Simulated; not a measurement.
# Nb3Te8Mo: further runs on a relaxed guess, part 4 of 4

The task, for Nb3Te8Mo: compute bands, density of states and charges, tighten the relaxation, compute its phonons and see how the gap depends on the level of theory.

DFT PBE, scalar-relativistic, plane waves, PAW. The steps go on from the part before.

## 7. Level of theory: PBEsol

input.yaml reads:

```yaml
crystal:
  lattice:
    - [3.6554863006, -2.89e-08, 0.0]
    - [-1.8277431253, 3.1657440139, 0.0]
    - [0.0, 0.0, 29.2652095]
  atoms:
    - { symbol: Nb, position: [0.0, 0.0, 0.5] }
    - { symbol: Nb, position: [0.3333333333, 0.6666666667, 0.248549] }
    - { symbol: Nb, position: [0.3333333333, 0.6666666667, 0.751451] }
    - { symbol: Te, position: [0.0, 0.0, 0.185209] }
    - { symbol: Te, position: [0.0, 0.0, 0.688008] }
    - { symbol: Te, position: [0.3333333333, 0.6666666667, 0.939464] }
    - { symbol: Te, position: [0.3333333333, 0.6666666667, 0.436561] }
    - { symbol: Te, position: [0.3333333333, 0.6666666667, 0.060536] }
    - { symbol: Te, position: [0.3333333333, 0.6666666667, 0.563439] }
    - { symbol: Te, position: [0.0, 0.0, 0.311992] }
    - { symbol: Te, position: [0.0, 0.0, 0.814791] }
    - { symbol: Mo, position: [0.0, 0.0, 0.0] }
basis:
  ecutwfc: 420
kpoints:
  mp_grid: { grid: [12, 12, 2] }
  band_path:
    path:
      - [[0.0, 0.0, 0.0], [0.5, 0.0, 0.0], [0.33333333, 0.33333333, 0.0], [0.0, 0.0, 0.0], [0.0, 0.0, 0.5], [0.5, 0.0, 0.5], [0.33333333, 0.33333333, 0.5], [0.0, 0.0, 0.5]]
      - [[0.5, 0.0, 0.5], [0.5, 0.0, 0.0]]
      - [[0.33333333, 0.33333333, 0.5], [0.33333333, 0.33333333, 0.0]]
    npoints: 10
hamiltonian:
  xc: pbesol
scf:
  occupations: { method: gaussian, width: 0.1 }
  n_extra_bands: 30
output:
  forces: true
  stress: true
  eigenvalues: true
  populations: true
  dos: { projected: true, de: 0.02, nscf_kmesh: { grid: [15, 15, 3] } }
  bader: false
```

Launch:

```
dft run input.yaml --threads 4 --pin off --max-ram 8192MiB --backend cpu --events-out ev --progress --plain --runs-dir out
```

Log:

```text
Warning: RAYON_NUM_THREADS=4 ignored (pool sized by the plan → 4); use --threads N
scf.n_extra_bands = 30 over 91 filled bands (N_el = 181.0): the run solves 121 bands
Engine: dft, aarch64-unknown-linux-gnu
Pseudopotentials: kind: paw
Pseudopotential: Nb, paw, valence charge 13, recommended cutoff 420 eV (normal), Nb.paw
Pseudopotential: Te, paw, valence charge 16, recommended cutoff 420 eV (normal), Te.paw
Pseudopotential: Mo, paw, valence charge 14, recommended cutoff 420 eV (normal), Mo.paw
Functional definition: PBEsol
  exchange = pbesol_x
  correlation = pbesol_c
Crystal: 12 atoms, lattice volume = 338.667 Å³
Basis set: ecut = 420 eV, 6517 PW (Γ), exchange–correlation on 50×50×400 points (8 copies of the dense FFT grid, shifted against one another)
Bands: 121, of which v1, the nominal top of the filled ones, is band 91 counted from 1 (90 counted from 0)
Symmetry: 12 space group operations
Space group: P-6m2 (ITA 187), of the structure as read, at distance tolerance 7.0e-5 Å
k-points: 38 of 288 (time reversal used)
Non-local potential: Nb, projectors of the file, l = 0: 3, l = 1: 2, l = 2: 2, l = 3: 1
Non-local potential: Te, projectors of the file, l = 0: 2, l = 1: 2, l = 2: 2, l = 3: 2
Non-local potential: Mo, projectors of the file, l = 0: 3, l = 1: 2, l = 2: 2, l = 3: 1
PAW form: soft (Blöchl's): semilocal exchange-correlation on the pseudo side does not see the compensation charge
PAW frozen core: Nb, regenerated for the run's functional, and the local potential with it (the file was generated under x = pbe(κ = 0.804, μ = 0.2195149727645171), c = pbe(β = 0.06672455060314922))
PAW frozen core: Te, regenerated for the run's functional, and the local potential with it (the file was generated under x = pbe(κ = 0.804, μ = 0.2195149727645171), c = pbe(β = 0.06672455060314922))
PAW frozen core: Mo, regenerated for the run's functional, and the local potential with it (the file was generated under x = pbe(κ = 0.804, μ = 0.2195149727645171), c = pbe(β = 0.06672455060314922))
PAW one-centre angular grid: Nb, 590 points (default); XC on 64 Gauss nodes
PAW one-centre angular grid: Te, 590 points (default); XC on 64 Gauss nodes
PAW one-centre angular grid: Mo, 590 points (default); XC on 64 Gauss nodes
Initial density: superposition of atomic densities (neutral atoms: chi_scale 0, normalization atom), corrected by the library's trained network
Initial wavefunctions: pseudopotential atomic-orbital guess
Functional: x = pbesol(κ = 0.804, μ = 0.12345679012345678), c = pbesol(β = 0.046)
SCF iter   1: F=—  HF=-73600.583120 eV  |F-HF|=—  |Δ(HF+E_count)|=         —  Δρ=5.51e-3  dr2=2.50e-1  ethr=1.77e-3  ⟨swp⟩=6.0  Hψ=17735  notcnv=0  defer=299
preconditioner: auto → LDOS  [metal: Δε(μ)=0.007 eV  Ē_g=8.507 eV  σ=0.100 eV  W_gap=0.04  n_scr=100 (ndim 8)  ℏωp=16.8 eV  f_vac=0.047  D(μ)=11.08/eV (n_scr^D=100)  β→1.0]
SCF iter   2: F=—  HF=-73600.579365 eV  |F-HF|=—  |Δ(HF+E_count)|=   3.76e-3  Δρ=2.72e-3  dr2=4.40e-2  ethr=1.38e-4  ⟨swp⟩=2.5  Hψ=6846  notcnv=0  defer=451
SCF iter   3: F=—  HF=-73600.601397 eV  |F-HF|=—  |Δ(HF+E_count)|=   2.20e-2  Δρ=4.88e-3  dr2=2.61e-1  ethr=2.43e-5  ⟨swp⟩=2.0  Hψ=7436  notcnv=0  defer=451  recentre
SCF iter   4: F=—  HF=-73600.573197 eV  |F-HF|=—  |Δ(HF+E_count)|=   2.82e-2  Δρ=7.12e-4  dr2=3.62e-3  ethr=2.43e-5  ⟨swp⟩=2.0  Hψ=7917  notcnv=0  defer=444
SCF iter   5: F=—  HF=-73600.572891 eV  |F-HF|=—  |Δ(HF+E_count)|=   3.06e-4  Δρ=2.09e-4  dr2=2.42e-4  ethr=2.00e-6  ⟨swp⟩=1.4  Hψ=5079  notcnv=0  defer=441
SCF iter   6: F=—  HF=-73600.572890 eV  |F-HF|=—  |Δ(HF+E_count)|=   9.16e-7  Δρ=7.51e-5  dr2=2.40e-5  ethr=1.34e-7  ⟨swp⟩=2.0  Hψ=6805  notcnv=0  defer=441
SCF iter   7: F=—  HF=-73600.572866 eV  |F-HF|=—  |Δ(HF+E_count)|=   2.37e-5  Δρ=2.52e-5  dr2=2.44e-6  ethr=1.32e-8  ⟨swp⟩=2.0  Hψ=7162  notcnv=0  defer=441
SCF iter   8: F=—  HF=-73600.572866 eV  |F-HF|=—  |Δ(HF+E_count)|=   2.25e-7  Δρ=6.67e-6  dr2=1.88e-7  ethr=1.35e-9  ⟨swp⟩=2.0  Hψ=6963  notcnv=0  defer=441
SCF iter   9: F=-73600.572866 eV  HF=-73600.572866 eV  |F-HF|=1.44e-8  |Δ(HF+E_count)|=   4.73e-8  Δρ=2.34e-6  dr2=3.67e-8  ethr=5.52e-11  ⟨swp⟩=12.0  Hψ=23611  notcnv=0
SCF 1 converged in 9 iterations: F = -73600.572866 eV  dr2 = 3.67e-8
NSCF: frozen V_eff on 93 k-points
NSCF: frozen V_eff on 54 k-points
SCF converged after 9 iterations
Free energy (F): -73600.572866 eV
Harris-Foulkes:  -73600.572866 eV  (|F-HF|=1.44e-8)
Internal energy: -73600.515013 eV  (E = F + TS)
E sigma→0 (E₀):  -73600.543940 eV
Entropy (-TS):   -0.057853 eV (-4.821 meV/atom)
Fermi energy:    10.302718 eV
--- Per-component energies (eV) ---
  E_band       = -2549.619605
  E_kinetic    = 3065.541909
  E_local      = -15692.859933  (includes V_loc(G=0)·N_el)
  E_nonlocal   = -1950.592031
  E_hartree    = 8620.613033
  E_xc         = -1690.102156
  E_vxc        = -1695.910319  (∫ρ·V_xc dr)
  E_paw        = -48877.590745  (= ΣΔE_a)
  E_vpaw       = -3517.018953  (= ΣTr[D̂ρ^β])
  E_aug_tail   = -0.001381  (compensation charges beyond the density's cutoff)
  E_ewald      = -17079.297656
  E_core_change = 3.773948  (= ΣΔE_core)
  E_smearing   = -0.057853  (= −TS)
  E_closure    = 0.000000  (closes the sum)
  Σ components = -73600.572866   (vs F -73600.572866, Δ=0.00e0)
--- Forces (eV/Å), atoms counted from 1 ---
  atom   1  Nb    -0.00000000     0.00000000     0.00000000
  atom   2  Nb     0.00000000    -0.00000000     0.00715755
  atom   3  Nb     0.00000000    -0.00000000    -0.00715755
  atom   4  Te     0.00000000    -0.00000000     0.25535748
  atom   5  Te     0.00000000    -0.00000000     0.26160483
  atom   6  Te    -0.00000000     0.00000000     0.28115127
  atom   7  Te    -0.00000000     0.00000000     0.25682156
  atom   8  Te    -0.00000000     0.00000000    -0.28115127
  atom   9  Te    -0.00000000     0.00000000    -0.25682156
  atom  10  Te     0.00000000    -0.00000000    -0.26160483
  atom  11  Te     0.00000000    -0.00000000    -0.25535748
  atom  12  Mo     0.00000000    -0.00000000     0.00000000
  max |Σ_I F_I| component: 5.55e-17 eV/Å
--- Stress (GPa, compression-positive) ---
       -3.299785       0.000000       0.000000
        0.000000      -3.299785       0.000000
        0.000000       0.000000      -3.271812
  P = ⅓ Tr σ = -3.2905 GPa (-32.905 kbar)
--- Band table (eV; the first three rows and the last of 38) ---
  k-point 0: bands = ["-50.5992", "-44.5083", "-44.5083", "-44.5081", "-26.3339", "-26.3339", "-26.3219", "-26.3219", "-26.2777", "-26.2777", "-26.2675", "-26.2675", "-26.2571", "-26.2465", "-25.9018", "-25.9018", "-25.9018", "-25.9018", "-25.8903", "-25.8903", "-25.8879", "-25.8879", "-25.8843", "-25.8843", "-25.8843", "-25.8843", "-25.8607", "-25.8607", "-25.8607", "-25.8607", "-25.8487", "-25.8487", "-25.8466", "-25.8466", "-25.8454", "-25.8454", "-25.8422", "-25.8422", "-25.8422", "-25.8422", "-25.8356", "-25.8292", "-25.8272", "-25.8272", "-24.7184", "-24.6574", "-24.6574", "-20.5950", "-20.5950", "-20.5916", "-20.5614", "-20.5614", "-20.5607", "-20.5607", "-20.5607", "-20.5607", "-2.2682", "-1.8575", "-1.8152", "-1.7187", "-1.2828", "-1.0094", "-0.9236", "-0.8062", "5.0741", "5.4827", "5.6100", "6.1226", "7.8436", "8.2666", "8.2666", "8.7211", "8.7567", "9.0520", "9.0520", "9.0700", "9.0700", "9.0752", "9.0752", "9.0819", "9.0819", "9.8936", "9.9198", "9.9198", "9.9291", "9.9291", "9.9458", "9.9458", "9.9787", "10.5134", "10.7869", "10.9219", "12.8307", "12.8307", "13.1081", "13.1081", "13.2986", "13.2986", "13.3208", "13.3208", "13.3427", "13.3427", "13.5101", "13.5101", "13.5646", "13.5646", "13.6205", "13.6205", "15.2672", "15.5791", "15.6529", "15.8530", "17.2497", "17.4572", "17.6505", "17.6676", "17.8477", "17.8866", "17.9596", "18.8618", "18.8618"]
  k-point 1: bands = ["-50.5992", "-44.5083", "-44.5083", "-44.5081", "-26.3339", "-26.3339", "-26.3219", "-26.3219", "-26.2777", "-26.2777", "-26.2675", "-26.2675", "-26.2571", "-26.2465", "-25.9018", "-25.9018", "-25.9018", "-25.9018", "-25.8903", "-25.8903", "-25.8879", "-25.8879", "-25.8843", "-25.8843", "-25.8843", "-25.8843", "-25.8607", "-25.8607", "-25.8607", "-25.8607", "-25.8487", "-25.8487", "-25.8466", "-25.8466", "-25.8454", "-25.8454", "-25.8422", "-25.8422", "-25.8422", "-25.8422", "-25.8356", "-25.8292", "-25.8272", "-25.8272", "-24.7184", "-24.6574", "-24.6574", "-20.5950", "-20.5950", "-20.5916", "-20.5614", "-20.5614", "-20.5607", "-20.5607", "-20.5607", "-20.5607", "-2.2682", "-1.8675", "-1.7920", "-1.7342", "-1.2744", "-1.0340", "-0.8951", "-0.8162", "5.1020", "5.3432", "5.8480", "5.9781", "8.1191", "8.1444", "8.2666", "8.2666", "9.0519", "9.0519", "9.0721", "9.0721", "9.0727", "9.0727", "9.0824", "9.0824", "9.3485", "9.4390", "9.9197", "9.9197", "9.9292", "9.9292", "9.9458", "9.9458", "10.1776", "10.5111", "10.7645", "10.9297", "12.8307", "12.8307", "13.1081", "13.1081", "13.3005", "13.3005", "13.3154", "13.3154", "13.3471", "13.3471", "13.5061", "13.5061", "13.5693", "13.5693", "13.6187", "13.6187", "15.3405", "15.4280", "15.7508", "15.8311", "17.3015", "17.4072", "17.5361", "17.6341", "17.8326", "17.9039", "18.4373", "18.4760", "18.8630"]
  k-point 2: bands = ["-50.5988", "-44.5077", "-44.5077", "-44.5075", "-26.3332", "-26.3329", "-26.3229", "-26.3211", "-26.2782", "-26.2779", "-26.2688", "-26.2676", "-26.2567", "-26.2460", "-25.9018", "-25.9018", "-25.9009", "-25.9009", "-25.8901", "-25.8894", "-25.8881", "-25.8870", "-25.8844", "-25.8844", "-25.8834", "-25.8834", "-25.8610", "-25.8610", "-25.8608", "-25.8608", "-25.8489", "-25.8489", "-25.8462", "-25.8462", "-25.8459", "-25.8454", "-25.8426", "-25.8426", "-25.8423", "-25.8423", "-25.8351", "-25.8287", "-25.8268", "-25.8267", "-24.7150", "-24.6641", "-24.6586", "-20.5921", "-20.5921", "-20.5888", "-20.5712", "-20.5705", "-20.5705", "-20.5635", "-20.5628", "-20.5628", "-2.1848", "-1.7727", "-1.7313", "-1.6348", "-1.2253", "-0.9528", "-0.8681", "-0.7536", "5.1709", "5.5785", "5.7058", "6.2197", "7.7878", "8.0656", "8.3354", "8.5471", "8.6414", "8.8150", "8.8214", "8.8341", "8.9367", "9.0704", "9.1371", "9.1419", "9.1526", "9.5628", "9.7741", "9.7792", "9.7855", "9.8044", "9.8555", "9.9429", "10.2187", "10.4688", "10.7277", "10.8279", "12.5176", "12.7229", "12.9161", "12.9266", "13.0556", "13.0613", "13.0718", "13.1405", "13.1914", "13.2078", "13.3275", "13.3649", "13.4309", "13.4322", "13.4978", "13.4993", "15.7508", "16.0274", "16.1076", "16.2795", "17.2842", "17.7312", "17.7865", "17.9637", "18.1940", "18.2521", "18.5134", "18.5893", "18.9061"]
  k-point 37: bands = ["-50.5933", "-44.4973", "-44.4973", "-44.4972", "-26.3361", "-26.3206", "-26.3143", "-26.3139", "-26.2928", "-26.2808", "-26.2720", "-26.2710", "-26.2526", "-26.2383", "-25.8962", "-25.8962", "-25.8934", "-25.8934", "-25.8860", "-25.8814", "-25.8803", "-25.8801", "-25.8781", "-25.8781", "-25.8761", "-25.8761", "-25.8656", "-25.8656", "-25.8632", "-25.8632", "-25.8547", "-25.8511", "-25.8488", "-25.8485", "-25.8466", "-25.8465", "-25.8451", "-25.8451", "-25.8395", "-25.8395", "-25.8288", "-25.8213", "-25.8197", "-25.8197", "-24.7415", "-24.7038", "-24.6620", "-20.6736", "-20.6731", "-20.6731", "-20.6476", "-20.6469", "-20.6469", "-20.5468", "-20.5468", "-20.5435", "-0.3644", "-0.0176", "0.1264", "0.1264", "0.1366", "0.3036", "0.3036", "0.3112", "5.8239", "5.9244", "6.2347", "6.3014", "6.3401", "6.3637", "6.3764", "6.3872", "6.4932", "6.8311", "6.9208", "6.9891", "7.0893", "7.2164", "7.4214", "7.4231", "7.7291", "7.7365", "7.8463", "7.8466", "8.5742", "8.8617", "8.8720", "8.8877", "10.0066", "10.7222", "10.7894", "10.8496", "10.8857", "11.9712", "12.0259", "12.0274", "12.0329", "12.3378", "12.4220", "12.8132", "12.9878", "13.2679", "13.2767", "13.2804", "13.6961", "14.4239", "14.4556", "14.4617", "14.7989", "15.1190", "15.6580", "15.7806", "15.7922", "15.8457", "15.8511", "16.0065", "17.8141", "17.8488", "17.8830", "17.9135", "18.4054"]
--- Löwdin populations: 12 sites ---
  site symbol       q [e]
     0     Nb     12.9447
     1     Nb     12.9460
     2     Nb     12.9460
     3     Te     15.9494
     4     Te     15.9365
     5     Te     15.8876
     6     Te     15.9361
     7     Te     15.8876
     8     Te     15.9361
     9     Te     15.9365
    10     Te     15.9494
    11     Mo     14.0061
  spilling = 0.004077 (of n_electrons = 181.000000)
```

Run time: 6.7 min. Hardware: 4 threads of Arm Neoverse N1, shared host; peak memory 2.9 GiB.

Per atom:

```
atom  Löwdin electrons
 Nb1             12.94
 Nb2             12.95
 Nb3             12.95
 Te4             15.95
 Te5             15.94
 Te6             15.89
 Te7             15.94
 Te8             15.89
 Te9             15.94
Te10             15.94
Te11             15.95
Mo12             14.01
```

The Löwdin counts miss 0.74 of the 181 electrons, which the atomic orbitals do not span, so they are no charges.

From bands.tsv, the levels nearest the Fermi level at the path's corners, in eV from the Fermi level:

```
point  band 86  band 87  band 88  band 89  band 90  band 91  band 92  band 93
    Γ    -0.37    -0.36    -0.36    -0.32     0.21     0.48     0.62     2.53
    M    -0.81    -0.42    -0.37    -0.33    -0.33    -0.27    -0.19     0.95
    K    -1.48    -1.41    -1.40    -0.30     0.42     0.47     0.56     0.58
    Γ    -0.37    -0.36    -0.36    -0.32     0.21     0.48     0.62     2.53
    A    -0.37    -0.36    -0.36    -0.12     0.21     0.46     0.63     2.53
    L    -0.81    -0.42    -0.38    -0.33    -0.33    -0.26    -0.19     0.95
    H    -1.44    -1.43    -1.42    -0.30     0.42     0.49     0.55     0.58
    A    -0.37    -0.36    -0.36    -0.12     0.21     0.46     0.63     2.53
    L    -0.81    -0.42    -0.38    -0.33    -0.33    -0.26    -0.19     0.95
    M    -0.81    -0.42    -0.37    -0.33    -0.33    -0.27    -0.19     0.95
    H    -1.44    -1.43    -1.42    -0.30     0.42     0.49     0.55     0.58
    K    -1.48    -1.41    -1.40    -0.30     0.42     0.47     0.56     0.58
```

States per cell in windows of 1 eV, from dos.tsv and pdos.tsv (zero at the Fermi level):

```csv
from,to,total,Nb 4d,Te 5p,Mo 4d
-8,-7,0.00,0.00,0.00,0.00
-7,-6,0.00,0.00,0.00,0.00
-6,-5,0.43,0.01,0.31,0.06
-5,-4,7.69,1.00,5.32,0.59
-4,-3,9.75,1.63,6.56,0.66
-3,-2,10.83,2.20,6.77,1.14
-2,-1,13.42,3.48,8.01,1.35
-1,0,10.93,3.92,5.17,1.38
0,1,3.44,2.04,0.81,0.43
1,2,6.67,1.89,1.91,2.38
2,3,15.28,8.19,5.12,0.83
3,4,8.11,2.87,3.72,0.60
4,5,3.92,0.79,0.94,0.05
5,6,3.87,0.13,0.44,0.02
```

Below -8 eV lie 128 or so more states.

## 8. The levels side by side

```
 level  gap (eV)  pressure (GPa)  CPU time  against the first
   PBE      0.00             0.0    27 min                × 1
PBEsol      0.00            -3.3    27 min             × 0.97
```

All at the geometry relaxed with the first.

## 9. What came out

This closing draws on all 4 parts.

| quantity | value |
| --- | --- |
| gap | none (metal) |
| states at the Fermi level | 10.55 per eV per cell |
| gap (PBEsol) | none (metal) |
| states at the Fermi level (PBEsol) | 10.72 per eV per cell |

**Reading.** There is no gap at this level. Of the projected weight within 0.25 eV of the Fermi level, the largest part is Nb 4d (65 %) and Te 5p (32 %). All levels find a metal. At this fixed cell PBEsol gives -3.3 GPa, so it would relax to a smaller volume. These runs have no spin-orbit coupling; with Te it would split and shift bands. Layers here are held mostly by dispersion, which this level lacks, so their spacing and the stiffness across them are unreliable there.
